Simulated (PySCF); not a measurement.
# C3H10N2Si2: runs on many settings, part 2 of 3

PySCF 2.14.0. Atoms count from 0. Earlier steps stand in the parts before.

### Step 4. Indirect couplings: PBE0/def2-SVPD

Job settings and geometry (Å):

```
{"job": {"kind": "j", "xc": "PBE0", "basis": "def2-SVPD", "grid": 1, "scf": {"aux": "def2-universal-jkfit"}}, "charge": 0, "multiplicity": 1}
C      1.622401    -0.278843    -1.428892
C      2.147717    -0.144542    -0.026643
C      0.929096     0.626196    -0.457495
N     -0.349019     0.304333     0.040968
Si    -1.524712     1.271474     0.894279
N     -2.372786    -0.240623     1.003260
Si    -1.192550    -1.216220     0.175636
H      2.190033     0.158048    -2.236914
H      1.122714    -1.199750    -1.686511
H      1.993898    -0.975457     0.643691
H      3.075145     0.386239     0.127563
H      1.056856     1.694946    -0.600460
H     -2.157618     2.283901     0.051785
H     -1.072096     1.801746     2.178682
H     -3.269517    -0.471971     1.385422
H     -0.562204    -2.223886     1.027979
H     -1.644354    -1.763563    -1.102259
```

With the program's defaults for keys left out, this is: PBE0/def2-SVPD indirect spin-spin coupling, non-relativistic, gas phase.

What it wrote:

```text
final grid: 63328 points
cycle   1  E = -807.9244651686  dE =  1.011e+00  |g| = 6.038e-01  |ddm| = 6.129e+00
cycle   2  E = -807.8258572786  dE =  9.861e-02  |g| = 8.839e-01  |ddm| = 2.006e+00
cycle   3  E = -808.0089849651  dE = -1.831e-01  |g| = 7.927e-02  |ddm| = 1.165e+00
cycle   4  E = -808.0101882672  dE = -1.203e-03  |g| = 3.884e-02  |ddm| = 1.983e-01
cycle   5  E = -808.0105551621  dE = -3.669e-04  |g| = 7.048e-03  |ddm| = 7.407e-02
cycle   6  E = -808.0105639078  dE = -8.746e-06  |g| = 3.637e-03  |ddm| = 1.666e-02
cycle   7  E = -808.0105668520  dE = -2.944e-06  |g| = 4.900e-04  |ddm| = 5.369e-03
cycle   8  E = -808.0105669099  dE = -5.790e-08  |g| = 1.195e-04  |ddm| = 1.315e-03
cycle   9  E = -808.0105669139  dE = -3.966e-09  |g| = 1.708e-05  |ddm| = 3.100e-04
cycle  10  E = -808.0105669140  dE = -7.753e-11  |g| = 5.442e-06  |ddm| = 5.368e-05
converged SCF energy = -808.0105669140

Indirect spin-spin couplings (Hz)
  i      j    bonds     total        FC       PSO       DSO        SD
  0 C    1 C    1     33.467    33.327    -0.055     0.195         -
  0 C    2 C    1     44.046    44.617    -0.818     0.247         -
  0 C    3 N    2     -0.518    -0.621     0.084    -0.014     0.033
  0 C    4 Si   3     -4.915    -4.785    -0.075     0.048    -0.103
  0 C    6 Si   3     -3.505    -3.472    -0.046    -0.014     0.027
  0 C    7 H    1    204.988   203.447     0.663     0.878         -
  0 C    8 H    1    193.657   191.960     0.729     0.968         -
  0 C    9 H    2     -4.902    -5.007     0.372    -0.267         -
  0 C   10 H    2     -5.604    -5.740     0.456    -0.320         -
  0 C   11 H    2     -4.067    -4.045     0.208    -0.230         -
  0 C   14 H    5     -0.303    -0.179     0.215    -0.339         -
  1 C    2 C    1     41.867    42.453    -0.831     0.244         -
  1 C    3 N    2     -0.624    -0.744     0.100    -0.014     0.033
  1 C    4 Si   3      0.326     0.327    -0.022     0.032    -0.011
  1 C    6 Si   3     -0.575    -0.585     0.005    -0.002     0.007
  1 C    7 H    2     -5.722    -5.864     0.464    -0.322         -
  1 C    8 H    2     -4.849    -4.970     0.382    -0.262         -
  1 C    9 H    1    197.969   196.374     0.651     0.943         -
  1 C   10 H    1    201.546   199.968     0.704     0.873         -
  1 C   11 H    2     -2.782    -2.750     0.189    -0.221         -
  1 C   14 H    5     -0.453    -0.339     0.212    -0.326         -
  2 C    3 N    1    -31.450   -31.222     0.263    -0.150    -0.342
  2 C    4 Si   2     -1.443    -1.514     0.099     0.005    -0.034
  2 C    5 N    3     -9.562    -9.576    -0.005     0.032    -0.013
  2 C    6 Si   2      1.161     1.103     0.094     0.010    -0.046
  2 C    7 H    2     -4.449    -4.502     0.251    -0.198         -
  2 C    8 H    2     -5.731    -5.790     0.194    -0.134         -
  2 C    9 H    2     -5.797    -5.854     0.195    -0.138         -
  2 C   10 H    2     -3.925    -3.975     0.247    -0.196         -
  2 C   11 H    1    209.370   207.829     0.262     1.279         -
  2 C   12 H    3     -0.635    -0.576     0.009    -0.068         -
  2 C   13 H    3     -0.416    -0.374     0.004    -0.045         -
  2 C   14 H    4      5.546     5.752     0.267    -0.473         -
  2 C   15 H    3     -0.568    -0.521     0.065    -0.112         -
  2 C   16 H    3     -0.701    -0.637     0.058    -0.122         -
  3 N    4 Si   1     19.674    20.858    -1.456     0.067     0.206
  3 N    5 N    2     10.260    10.348    -0.119     0.014     0.017
  3 N    6 Si   1     20.635    21.904    -1.535     0.068     0.198
  3 N    7 H    3     -2.022    -2.031    -0.091     0.116    -0.016
  3 N    8 H    3     -4.071    -3.964    -0.040    -0.100     0.033
  3 N    9 H    3     -3.563    -3.497     0.005    -0.101     0.030
  3 N   10 H    3     -1.488    -1.513    -0.081     0.116    -0.010
  3 N   11 H    2     -1.210    -1.033    -0.120    -0.038    -0.018
  3 N   12 H    2     -4.255    -4.339     0.028     0.053     0.004
  3 N   13 H    2     -3.513    -3.595     0.014     0.066     0.002
  3 N   14 H    3    -12.283   -12.340    -0.191     0.253    -0.006
  3 N   15 H    2     -3.326    -3.409     0.010     0.068     0.005
  3 N   16 H    2     -3.992    -4.077     0.023     0.055     0.007
  4 Si   5 N    1     19.504    20.773    -1.490     0.053     0.168
  4 Si   6 Si   2     -2.302    -2.322    -0.224    -0.008     0.251
  4 Si   7 H    4     -0.220    -0.236    -0.151     0.191    -0.025
  4 Si  10 H    4      0.280     0.251    -0.110     0.147    -0.009
  4 Si  11 H    3     -4.617    -4.621     0.097    -0.079    -0.014
  4 Si  12 H    1   -185.298  -185.949     1.174    -0.378    -0.145
  4 Si  13 H    1   -183.956  -184.602     1.170    -0.379    -0.145
  4 Si  14 H    2     -1.696    -1.920     0.097     0.403    -0.276
  4 Si  15 H    3     -0.631    -0.957    -0.002     0.280     0.048
  4 Si  16 H    3     -1.073    -1.407     0.000     0.287     0.047
  5 N    6 Si   1     19.513    20.716    -1.445     0.054     0.188
  5 N   11 H    4      0.408     0.357    -0.093     0.140     0.004
  5 N   12 H    2     -3.763    -3.867    -0.010     0.109     0.004
  5 N   13 H    2     -4.075    -4.177    -0.003     0.102     0.004
  5 N   14 H    1    -99.273   -95.855    -2.568    -0.445    -0.405
  5 N   15 H    2     -3.907    -4.001    -0.001     0.092     0.003
  5 N   16 H    2     -3.724    -3.821    -0.007     0.100     0.004
  6 Si   7 H    4      0.180     0.141    -0.142     0.184    -0.003
  6 Si   8 H    4      0.153     0.238     0.169    -0.266     0.012
  6 Si  11 H    3     -8.569    -8.522    -0.262     0.307    -0.091
  6 Si  12 H    3     -0.954    -1.287     0.000     0.286     0.047
  6 Si  13 H    3     -0.667    -0.994    -0.001     0.280     0.048
  6 Si  14 H    2     -1.500    -1.725     0.103     0.393    -0.272
  6 Si  15 H    1   -182.517  -183.141     1.147    -0.401    -0.121
  6 Si  16 H    1   -184.914  -185.553     1.168    -0.397    -0.131
  7 H    8 H    2     -9.028    -8.570     2.299    -2.757         -
  7 H    9 H    3      4.030     4.674     2.007    -2.650         -
  7 H   10 H    3      7.523     7.480     0.434    -0.391         -
  7 H   11 H    3      5.914     5.797     0.211    -0.094         -
  7 H   12 H    5     -0.220    -0.053     0.376    -0.543         -
  7 H   13 H    5     -0.294     0.050     0.609    -0.953         -
  7 H   14 H    6     -0.396     0.052     0.810    -1.258         -
  7 H   15 H    5     -0.248     0.079     0.723    -1.050         -
  7 H   16 H    5     -0.234    -0.159     0.425    -0.500         -
  8 H    9 H    3      7.885     7.660     0.222     0.004         -
  8 H   10 H    3      4.054     4.690     1.997    -2.633         -
  8 H   11 H    3      2.210     2.859     1.896    -2.545         -
  8 H   12 H    5     -0.295     0.011     0.423    -0.729         -
  8 H   13 H    5     -0.473     0.006     0.612    -1.090         -
  8 H   14 H    6     -0.482     0.050     0.616    -1.148         -
  8 H   15 H    5      0.210     0.031    -0.473     0.652         -
  8 H   16 H    5      0.865     0.184    -1.029     1.710         -
  9 H   10 H    2     -8.694    -8.209     2.322    -2.807         -
  9 H   11 H    3      2.089     2.738     1.885    -2.534         -
  9 H   12 H    5     -0.552     0.011     0.591    -1.154         -
  9 H   14 H    6     -0.318     0.111     0.576    -1.005         -
  9 H   15 H    5      0.844     0.046    -1.119     1.917         -
  9 H   16 H    5     -0.315     0.050     0.107    -0.471         -
 10 H   11 H    3      5.217     5.089     0.201    -0.073         -
 10 H   12 H    5     -0.216     0.123     0.509    -0.848         -
 10 H   14 H    6     -0.398     0.037     0.799    -1.234         -
 10 H   15 H    5     -0.173    -0.054     0.566    -0.686         -
 10 H   16 H    5     -0.475    -0.052     0.774    -1.197         -
 11 H   12 H    4      0.338     0.147    -0.344     0.536         -
 11 H   14 H    5     -0.817    -0.150     1.019    -1.686         -
 11 H   16 H    4     -0.361     0.079     0.760    -1.200         -
 12 H   13 H    2     30.095    31.775     0.462    -2.142         -
 12 H   14 H    3     -1.214    -0.620     0.768    -1.361         -
 12 H   15 H    4      1.550     2.829     0.684    -1.963         -
 12 H   16 H    4     -0.931    -0.492     0.274    -0.712         -
 13 H   14 H    3     -1.241    -0.632     0.795    -1.404         -
 13 H   15 H    4     -0.884    -0.465     0.255    -0.674         -
 13 H   16 H    4      1.517     2.797     0.686    -1.965         -
 14 H   15 H    3     -1.182    -0.610     0.756    -1.328         -
 14 H   16 H    3     -1.141    -0.584     0.732    -1.289         -
 15 H   16 H    2     29.179    30.817     0.398    -2.036         -
```

Run time: 89 s. Hardware: 1 thread of Arm Neoverse V1, shared host; peak memory 1.1 GiB.

This basis has no tight s functions, so the Fermi-contact terms are rough.

This run: J(C2,H11) 209.4 Hz, J(C0,H7) 203.3 Hz, J(C0,H8) 195.8 Hz (means over like pairs).

### Step 5. Spin-spin couplings: HSE06/aug-cc-pVDZ

Settings changed since step 4:

```diff
@@ -1,2 +1,2 @@
-{"job": {"kind": "j", "xc": "PBE0", "basis": "def2-SVPD", "grid": 1, "scf": {"aux": "def2-universal-jkfit"}}, "charge": 0, "multiplicity": 1}
+{"job": {"kind": "j", "xc": "HSE06", "basis": "aug-cc-pVDZ", "scf": {"guess": "random", "max_cycle": 66}}, "charge": 0, "multiplicity": 1}
 C      1.622401    -0.278843    -1.428892
```

Method: HSE06/aug-cc-pVDZ indirect spin-spin coupling, non-relativistic, gas phase.

What it wrote:

```text
start from random orthonormal orbitals
final grid: 133184 points
cycle   1  E = -720.3539218246  dE = -5.712e+02  |g| = 1.089e+01  |ddm| = 2.118e+04
cycle   2  E = -315.5355839057  dE =  4.048e+02  |g| = 2.219e+01  |ddm| = 1.754e+03
cycle   3  E = -757.7374637354  dE = -4.422e+02  |g| = 6.464e+00  |ddm| = 1.710e+03
cycle   4  E = -731.4351538875  dE =  2.630e+01  |g| = 1.233e+01  |ddm| = 2.496e+02
cycle   5  E = -765.7881525652  dE = -3.435e+01  |g| = 9.497e+00  |ddm| = 2.775e+01
cycle   6  E = -762.1156405835  dE =  3.673e+00  |g| = 9.930e+00  |ddm| = 1.263e+01
cycle   7  E = -763.7669477946  dE = -1.651e+00  |g| = 9.845e+00  |ddm| = 2.176e+00
cycle   8  E = -764.3008437531  dE = -5.339e-01  |g| = 9.779e+00  |ddm| = 5.864e-01
cycle   9  E = -767.2481766264  dE = -2.947e+00  |g| = 9.333e+00  |ddm| = 4.079e+00
cycle  10  E = -757.1846471654  dE =  1.006e+01  |g| = 1.044e+01  |ddm| = 1.219e+01
cycle  11  E = -767.2063609884  dE = -1.002e+01  |g| = 1.012e+01  |ddm| = 1.400e+01
cycle  12  E = -540.5041313825  dE =  2.267e+02  |g| = 1.839e+01  |ddm| = 3.368e+02
cycle  13  E = -742.4489425203  dE = -2.019e+02  |g| = 1.013e+01  |ddm| = 3.280e+02
cycle  14  E = -806.1809250125  dE = -6.373e+01  |g| = 2.023e+00  |ddm| = 3.358e+01
cycle  15  E = -804.4939146638  dE =  1.687e+00  |g| = 3.004e+00  |ddm| = 1.236e+01
cycle  16  E = -808.3129563697  dE = -3.819e+00  |g| = 5.502e-01  |ddm| = 1.042e+01
cycle  17  E = -808.3678321099  dE = -5.488e-02  |g| = 3.480e-01  |ddm| = 1.731e+00
cycle  18  E = -808.3953501577  dE = -2.752e-02  |g| = 1.014e-01  |ddm| = 8.038e-01
cycle  19  E = -808.3985626509  dE = -3.212e-03  |g| = 4.486e-02  |ddm| = 3.503e-01
cycle  20  E = -808.3988880898  dE = -3.254e-04  |g| = 2.907e-02  |ddm| = 1.399e-01
cycle  21  E = -808.3991155439  dE = -2.275e-04  |g| = 5.136e-03  |ddm| = 7.720e-02
cycle  22  E = -808.3991219543  dE = -6.410e-06  |g| = 1.318e-03  |ddm| = 1.687e-02
cycle  23  E = -808.3991223837  dE = -4.295e-07  |g| = 4.490e-04  |ddm| = 3.922e-03
cycle  24  E = -808.3991224337  dE = -4.999e-08  |g| = 9.486e-05  |ddm| = 1.140e-03
cycle  25  E = -808.3991224360  dE = -2.295e-09  |g| = 1.915e-05  |ddm| = 3.365e-04
cycle  26  E = -808.3991224361  dE = -8.140e-11  |g| = 7.955e-06  |ddm| = 6.127e-05
converged SCF energy = -808.3991224361

Indirect spin-spin couplings (Hz)
  i      j    bonds     total        FC       PSO       DSO        SD
  0 C    1 C    1     40.207    40.049    -0.038     0.196         -
  0 C    2 C    1     49.674    50.263    -0.836     0.247         -
  0 C    3 N    2     -0.642    -0.751     0.092    -0.014     0.032
  0 C    4 Si   3     -3.773    -3.641    -0.073     0.048    -0.107
  0 C    6 Si   3     -2.443    -2.411    -0.044    -0.015     0.026
  0 C    7 H    1    149.261   147.728     0.651     0.882         -
  0 C    8 H    1    149.541   147.845     0.723     0.973         -
  0 C    9 H    2     -3.000    -3.098     0.364    -0.266         -
  0 C   10 H    2     -3.285    -3.419     0.454    -0.320         -
  0 C   11 H    2     -2.016    -1.979     0.192    -0.230         -
  0 C   14 H    5     -0.257    -0.128     0.210    -0.339         -
  1 C    2 C    1     48.472    49.071    -0.844     0.245         -
  1 C    3 N    2     -0.581    -0.706     0.108    -0.014     0.031
  1 C    4 Si   3      0.525     0.518    -0.013     0.032    -0.011
  1 C    6 Si   3     -0.433    -0.442     0.004    -0.002     0.007
  1 C    7 H    2     -3.386    -3.526     0.461    -0.322         -
  1 C    8 H    2     -2.984    -3.094     0.370    -0.261         -
  1 C    9 H    1    150.723   149.129     0.645     0.949         -
  1 C   10 H    1    148.165   146.594     0.694     0.877         -
  1 C   11 H    2     -1.430    -1.382     0.173    -0.221         -
  1 C   14 H    5     -0.373    -0.255     0.208    -0.326         -
  2 C    3 N    1    -26.221   -26.049     0.315    -0.150    -0.337
  2 C    4 Si   2     -2.305    -2.389     0.111     0.004    -0.031
  2 C    5 N    3     -4.230    -4.242    -0.006     0.033    -0.014
  2 C    6 Si   2      1.282     1.209     0.107     0.009    -0.043
  2 C    7 H    2     -2.103    -2.149     0.245    -0.199         -
  2 C    8 H    2     -3.266    -3.321     0.189    -0.134         -
  2 C    9 H    2     -3.320    -3.379     0.196    -0.137         -
  2 C   10 H    2     -2.182    -2.225     0.240    -0.197         -
  2 C   11 H    1    160.087   158.554     0.253     1.280         -
  2 C   12 H    3     -0.438    -0.384     0.013    -0.067         -
  2 C   13 H    3     -0.306    -0.266     0.005    -0.045         -
  2 C   14 H    4      4.387     4.601     0.259    -0.473         -
  2 C   15 H    3     -0.405    -0.351     0.057    -0.112         -
  2 C   16 H    3     -0.485    -0.416     0.052    -0.121         -
  3 N    4 Si   1     20.959    22.128    -1.439     0.068     0.201
  3 N    5 N    2      6.242     6.322    -0.111     0.014     0.017
  3 N    6 Si   1     21.108    22.353    -1.507     0.069     0.193
  3 N    7 H    3     -1.003    -1.016    -0.087     0.116    -0.016
  3 N    8 H    3     -1.886    -1.772    -0.048    -0.101     0.035
  3 N    9 H    3     -1.603    -1.534     0.001    -0.101     0.031
  3 N   10 H    3     -0.730    -0.761    -0.075     0.116    -0.011
  3 N   11 H    2     -2.089    -1.914    -0.112    -0.039    -0.024
  3 N   12 H    2     -2.559    -2.647     0.029     0.052     0.007
  3 N   13 H    2     -2.012    -2.097     0.015     0.065     0.006
  3 N   14 H    3     -9.145    -9.207    -0.186     0.253    -0.005
  3 N   15 H    2     -1.962    -2.049     0.011     0.068     0.009
  3 N   16 H    2     -2.425    -2.513     0.024     0.055     0.010
  4 Si   5 N    1     21.735    22.947    -1.436     0.054     0.170
  4 Si   6 Si   2     -3.751    -3.707    -0.286    -0.006     0.247
  4 Si   7 H    4     -0.380    -0.404    -0.141     0.191    -0.025
  4 Si   8 H    4      0.227     0.204    -0.118     0.183    -0.041
  4 Si  10 H    4      0.323     0.285    -0.099     0.146    -0.009
  4 Si  11 H    3     -4.539    -4.560     0.115    -0.080    -0.014
  4 Si  12 H    1   -190.540  -191.188     1.179    -0.374    -0.158
  4 Si  13 H    1   -189.369  -190.015     1.173    -0.375    -0.153
  4 Si  14 H    2     -3.215    -3.459     0.136     0.401    -0.292
  4 Si  15 H    3     -1.148    -1.497     0.022     0.278     0.050
  4 Si  16 H    3     -1.645    -2.001     0.024     0.284     0.049
  5 N    6 Si   1     21.506    22.656    -1.395     0.055     0.190
  5 N   11 H    4      0.358     0.305    -0.091     0.140     0.004
  5 N   12 H    2     -2.035    -2.144    -0.006     0.109     0.006
  5 N   13 H    2     -2.214    -2.323     0.002     0.101     0.006
  5 N   14 H    1    -90.477   -87.035    -2.550    -0.451    -0.440
  5 N   15 H    2     -2.115    -2.216     0.003     0.092     0.005
  5 N   16 H    2     -1.976    -2.080    -0.002     0.100     0.005
  6 Si   7 H    4      0.172     0.128    -0.137     0.183    -0.002
  6 Si  11 H    3     -9.591    -9.571    -0.241     0.306    -0.084
  6 Si  12 H    3     -1.544    -1.895     0.018     0.284     0.049
  6 Si  13 H    3     -1.206    -1.552     0.019     0.277     0.050
  6 Si  14 H    2     -3.104    -3.347     0.139     0.391    -0.287
  6 Si  15 H    1   -186.431  -187.068     1.167    -0.398    -0.132
  6 Si  16 H    1   -190.187  -190.833     1.186    -0.394    -0.146
  7 H    8 H    2     -6.516    -6.072     2.312    -2.756         -
  7 H    9 H    3      3.750     4.412     1.989    -2.651         -
  7 H   10 H    3      7.340     7.269     0.458    -0.388         -
  7 H   11 H    3      5.636     5.490     0.236    -0.090         -
  7 H   12 H    5     -0.233    -0.064     0.375    -0.543         -
  7 H   13 H    5     -0.296     0.054     0.603    -0.953         -
  7 H   14 H    6     -0.397     0.060     0.800    -1.258         -
  7 H   15 H    5     -0.238     0.095     0.717    -1.050         -
  7 H   16 H    5     -0.231    -0.155     0.425    -0.500         -
  8 H    9 H    3      7.652     7.398     0.247     0.008         -
  8 H   10 H    3      3.751     4.405     1.979    -2.633         -
  8 H   11 H    3      1.931     2.595     1.880    -2.545         -
  8 H   12 H    5     -0.303     0.008     0.417    -0.728         -
  8 H   13 H    5     -0.493    -0.005     0.602    -1.089         -
  8 H   14 H    6     -0.496     0.048     0.603    -1.147         -
  8 H   15 H    5      0.191     0.006    -0.466     0.652         -
  8 H   16 H    5      0.878     0.185    -1.015     1.708         -
  9 H   10 H    2     -6.101    -5.629     2.335    -2.807         -
  9 H   11 H    3      1.875     2.540     1.869    -2.534         -
  9 H   12 H    5     -0.563     0.010     0.580    -1.153         -
  9 H   14 H    6     -0.329     0.110     0.566    -1.005         -
  9 H   15 H    5      0.840     0.028    -1.103     1.915         -
  9 H   16 H    5     -0.332     0.036     0.102    -0.471         -
 10 H   11 H    3      4.939     4.782     0.226    -0.069         -
 10 H   12 H    5     -0.200     0.144     0.503    -0.847         -
 10 H   14 H    6     -0.400     0.044     0.790    -1.234         -
 10 H   15 H    5     -0.191    -0.069     0.564    -0.686         -
 10 H   16 H    5     -0.511    -0.081     0.767    -1.197         -
 11 H   12 H    4      0.328     0.132    -0.340     0.536         -
 11 H   14 H    5     -0.809    -0.125     1.002    -1.685         -
 11 H   15 H    4     -0.223     0.363     0.926    -1.512         -
 11 H   16 H    4     -0.432     0.020     0.747    -1.199         -
 12 H   13 H    2     29.766    31.480     0.422    -2.136         -
 12 H   14 H    3     -1.266    -0.657     0.751    -1.359         -
 12 H   15 H    4      1.769     3.073     0.656    -1.961         -
 12 H   16 H    4     -1.011    -0.562     0.263    -0.712         -
 13 H   14 H    3     -1.294    -0.669     0.777    -1.403         -
 13 H   15 H    4     -0.971    -0.542     0.245    -0.674         -
 13 H   16 H    4      1.782     3.088     0.658    -1.964         -
 14 H   15 H    3     -1.235    -0.647     0.739    -1.326         -
 14 H   16 H    3     -1.206    -0.635     0.716    -1.287         -
 15 H   16 H    2     28.758    30.431     0.357    -2.030         -
```

Run time: 4.1 min. Hardware: 1 thread of Arm Neoverse V1, shared host; peak memory 1.3 GiB.

Despite a poor start guess, the SCF converged in 26 cycles.

The basis is not made for couplings: without tight functions at the nuclei these values are rough.

This run: J(Si4,H12) -189.1 Hz, J(C2,H11) 160.1 Hz, J(C0,H8) 150.1 Hz (means over like pairs).

[end of part 2 of 3]
